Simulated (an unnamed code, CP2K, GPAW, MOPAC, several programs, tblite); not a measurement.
# What each method gives for Al2BiAs (ordering on zincblende)

Al2BiAs as one 4-atom ordering (R3m) on the zincblende lattice, relaxed with r2SCAN in the unnamed code, was computed with several methods. Space group R3m (No. 160), trigonal; a = 4.252 Å, c = 20.906 Å in the conventional setting, 27.27 Å³ an atom. As has 4 Al at 2.47–2.56 Å; Bi has 4 Al at 2.67–2.73 Å; Al has 3 As at 2.56 Å and 1 Bi at 2.73 Å; Al has 1 As at 2.47 Å and 3 Bi at 2.67 Å. Computed, not measured; no magnetism was allowed, and whether the structure is a known phase isn't checked.

```
CELL_PARAMETERS angstrom
2.12584 1.22736 6.96859
-2.12584 1.22736 6.96859
0.00000 -2.45471 6.96859
ATOMIC_POSITIONS crystal
As 0.99956 0.99956 0.99956
Bi 0.50104 0.50104 0.50104
Al 0.63181 0.63181 0.63181
Al 0.11758 0.11758 0.11758
```

Gaps and times are for a single point on this cell; volume and bulk modulus come from each method's own relaxation or energy curve at fixed shape, which is too stiff where a cell has free coordinates or axes. Times are rough, from shared hosts (Arm Neoverse V2), and each method has its own mesh and cell size. A double dagger marks a value from a curve with shape and coordinates held. PM7 (MOPAC): levels, charges or heat of formation failed a check of plausibility, so no values are given. PM7 (MOPAC), GFN1-xTB (tblite), GFN2-xTB (tblite) treat a cluster of cells at its zone centre, which samples few k points: where these miss a band edge, the gap comes out too large for that reason alone. Gaps from k meshes are read at a limited set of points (mesh, symmetry points, PBE's band edges), so each method's own least gap may be somewhat smaller. xTB and the PM methods were fitted mostly to molecules, and can miss a solid's gap by electronvolts. Minimal bases can be far off for gaps. d marks a direct gap, i an indirect one (no mark: not told apart).

```csv
method,kind,gap (eV),own volume (Å³/atom),bulk modulus (GPa),atoms computed,processor time
light PBE (260 eV and a coarse mesh),light plane-wave,overlap 0.01,–,–,4,2.2 s
PBE/single zeta (GPAW),small basis,overlap 0.01,–,–,4,–
GFN1-xTB (tblite),tight binding,0,29.39‡,42‡,108,–
GFN2-xTB (tblite),tight binding,1.08,28.45‡,52‡,108,–
PBE,semilocal,overlap 0.01,28.09,50‡,4,17 s
PBE/SZV (CP2K),small basis,0.02 d,28.97‡,51‡,4,–
PBE/DZVP (CP2K),small basis,overlap 0.01,28.28‡,50‡,4,–
r2SCAN,semilocal,0.13 d,27.27,57‡,4,44 s
PM7 (MOPAC),semi-empirical,–,–,–,108,–
```

Against r2SCAN (0.13 eV) and with closed or daggered gaps left aside, the nearest gap at the points sampled is that of PBE/SZV (CP2K) (-0.11 eV) and the farthest that of GFN2-xTB (tblite) (+0.95 eV). r2SCAN is only a yardstick of convenience: semilocal gaps usually lie below measured ones, which GLLB-SC and hybrids aim to mend.

Volumes against r2SCAN's: PBE +3.0 %.

With PBE the bands overlap or touch, or nearly. Semilocal functionals can close a real gap, so this doesn't show a metal; small gaps of other methods may in turn close between the points read or with spin-orbit coupling, and the solid may be a semimetal.

Spin-orbit coupling is left out; in compounds of Pb, Bi, Tl or Hg it can lower a gap by up to about 1 eV, split its edges or invert the bands.
